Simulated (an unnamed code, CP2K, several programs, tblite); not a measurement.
Energy against volume for an ordered 8-atom cell of CdHgO2 on the zincblende lattice (I-42d), at fixed shape and fractional coordinates, computed by several methods (PBE and r2SCAN, where shown, with plane waves in the unnamed code); the cell shown is that of r2SCAN. With free coordinates or axes held, a curve is too stiff, and on another method's shape its minimum isn't the method's own volume. It is tetragonal, I-42d (No. 122); a = 5.141 Å, c = 10.298 Å in the conventional setting, 17.01 Å³ an atom. Around Cd lie 4 O at 2.19 Å; around O lie 2 Cd at 2.19 Å and 2 Hg at 2.27 Å; around Hg lie 4 O at 2.27 Å. These are computed values for a spin-unpolarised cell that may be hypothetical; none is a measurement. Energies count from each curve's lowest point; fits are third-order Birch-Murnaghan.

```cif
data_structure
_symmetry_space_group_name_H-M 'I-42d'
_symmetry_Int_Tables_number 122
_cell_length_a 5.1412
_cell_length_b 5.1412
_cell_length_c 10.2984
_cell_angle_alpha 90.000
_cell_angle_beta 90.000
_cell_angle_gamma 90.000
_cell_volume 272.21
loop_
_atom_site_label
_atom_site_type_symbol
_atom_site_symmetry_multiplicity
_atom_site_Wyckoff_symbol
_atom_site_fract_x
_atom_site_fract_y
_atom_site_fract_z
_atom_site_occupancy
Cd1 Cd 4 a 0.00000 0.00000 0.00000 1
O1 O 8 d 0.23748 0.25000 0.12500 1
Hg1 Hg 4 b 0.50000 0.50000 0.00000 1
```

Q: PBE/DZVP (CP2K), on the shape of the cell shown, gives
```tsv
V (Å³/atom)	E (meV/atom)
14.972	191.13
15.992	73.76
17.013	15.65
18.034	0.00
19.055	14.79
```
What equilibrium volume and bulk modulus follow?

A: V₀ = 17.99 Å³ an atom and B₀ = 85 GPa.

light PBE (260 eV, its own mesh), on the shape of the cell shown:
```
V (Å³/atom)  E (meV/atom)
     15.652         54.81
     16.333         26.02
     17.013          0.49
     17.694          0.00
     18.374         31.55
     19.055         35.30
```
The points scatter about a smooth fit, as a low cutoff and a light mesh can make them, so no fit is quoted.

GFN2-xTB (tblite), on the shape of the cell shown, as a cluster of 64 atoms at the zone centre:
```csv
V (Å³/atom),E (meV/atom)
14.972,3.05
15.992,0.00
17.013,7.93
18.034,24.54
19.055,48.94
```
The fit gives a pressure derivative B′ of 1.5, outside the usual 2 to 7: a trait of the method or a rough curve, so no modulus is quoted.

PBE, on the shape of its own relaxed cell:

| V (Å³/atom) | E (meV/atom) |
| --- | --- |
| 16.643 | 19.27 |
| 17.174 | 4.51 |
| 17.705 | 0.00 |
| 18.236 | 4.02 |
| 18.767 | 15.25 |

V₀ = 17.70 Å³ an atom and B₀ = 86 GPa.

PBE/SZV (CP2K), on the shape of the cell shown:

| V (Å³/atom) | E (meV/atom) |
| --- | --- |
| 14.972 | 280.08 |
| 15.992 | 125.49 |
| 17.013 | 39.04 |
| 18.034 | 1.77 |
| 19.055 | 0.00 |

The lowest point is an end point, so the minimum isn't bracketed.

Wall time of the runs: PBE single point in the unnamed code (11 runs, 8 atoms), 2.8 to 12 s each on 2 threads. They ran on Arm Neoverse V1. The hosts were shared with other jobs. The unnamed code was a development build.
